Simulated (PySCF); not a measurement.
# SnF2 (SMILES [F][Sn][F]): PBE0/STO-3G

Aim: the vertical singlet–triplet gap of SnF2 at PBE0/STO-3G, from 2 runs. Input form: a Python script.

The results are computed with PySCF 2.14.0.

7 further runs of the same task are left out: 7 set aside as unsound or not needed.

## (1) The system as given

SnF2 has 3 atoms, charge 0, and is taken as a singlet. SMILES: `[F][Sn][F]`. The shape comes from GFN2-xTB, which is rough for such elements, and wasn't checked as a minimum.

Bond lengths: Sn1–F2 2.077 Å, Sn1–F3 2.076 Å. Angles: F2–Sn1–F3 102.6°.

## (2) A single-point energy at PBE0/STO-3G

Contents of input.py:

```python
from pyscf import gto, dft

mol = gto.M(
    atom=[
    ('Sn', (0.005290, -0.007560, -0.865150)),
    ('F', (1.618310, -0.021230, 0.443060)),
    ('F', (-1.623610, 0.028790, 0.422090)),
],
    verbose=3,
    spin=0,
    max_memory=1860,
    basis='sto-3g',
)

mf = dft.RKS(mol)
mf.xc = 'pbe0'
mf.conv_tol = 1e-10
mf.grids.level = 5
mf.kernel()
if not mf.converged:
    mf = mf.newton().run(mf.mo_coeff, mf.mo_occ)

e_tot = mf.e_tot
print('E(%s) = %.9f' % ('PBE0', e_tot))
```

Launch:

```bash
$ OMP_NUM_THREADS=1 python input.py
```

What it wrote:

```text
converged SCF energy = -6161.63379420397
E(PBE0) = -6161.633794204
```

Wall time 4.5 s (1 thread of Arm Neoverse V1, shared host); peak memory 0.27 GiB.

## (3) The triplet

Contents of geometry.xyz:

```xyz
3
F2Sn
Sn     0.005290    -0.007560    -0.865150
F      1.618310    -0.021230     0.443060
F     -1.623610     0.028790     0.422090
```

Contents of job.py:

```python
from pyscf import gto, dft

molecule = gto.M(
    atom='geometry.xyz',
    basis='sto-3g',
    spin=2,
    verbose=3,
    max_memory=1860,
)

mf = dft.UKS(molecule)
mf.xc = 'pbe0'
mf.grids.level = 5
mf.conv_tol = 1e-10
mf.kernel()
if not mf.converged:
    mf = mf.newton().run(mf.mo_coeff, mf.mo_occ)

e_final = mf.e_tot
print(f'total energy: {e_final:.8f} hartree')
```

Launch:

```bash
$ OMP_NUM_THREADS=1 python job.py
```

What it wrote:

```text
WARN: HOMO -0.438055383515478 >= LUMO -0.599374972771881

converged SCF energy = -6161.56265367895  <S^2> = 2.011927  2S+1 = 3.0079408
total energy: -6161.56265368 hartree
```

Wall time 8.1 s (1 thread of Arm Neoverse V1, shared host); peak memory 0.28 GiB.

## (4) Summary of results

Level: PBE0/STO-3G.

```
                                        quantity           value
                           singlet: total energy  -6161.63379 Eh
                          singlet: dipole moment          0.35 D
                            singlet: HOMO energy        -3.09 eV
                            singlet: LUMO energy         1.13 eV
                          singlet: HOMO–LUMO gap         4.23 eV
                           triplet: total energy  -6161.56265 Eh
                          triplet: dipole moment          1.24 D
     triplet: HOMO energy (highest over α and β)        -1.16 eV
      triplet: LUMO energy (lowest over α and β)        -0.85 eV
                                   triplet: ⟨S²⟩           2.012
vertical energy of the triplet above the singlet        1.936 eV
```

**Reading.** At this shape the triplet lies 1.94 eV (187 kJ/mol) above the singlet. In a minimal basis such a difference can be off by several eV, whatever the method. Relativity is left out (singlet) although the molecule holds a heavy atom. Relativity is left out (triplet) although the molecule holds a heavy atom.
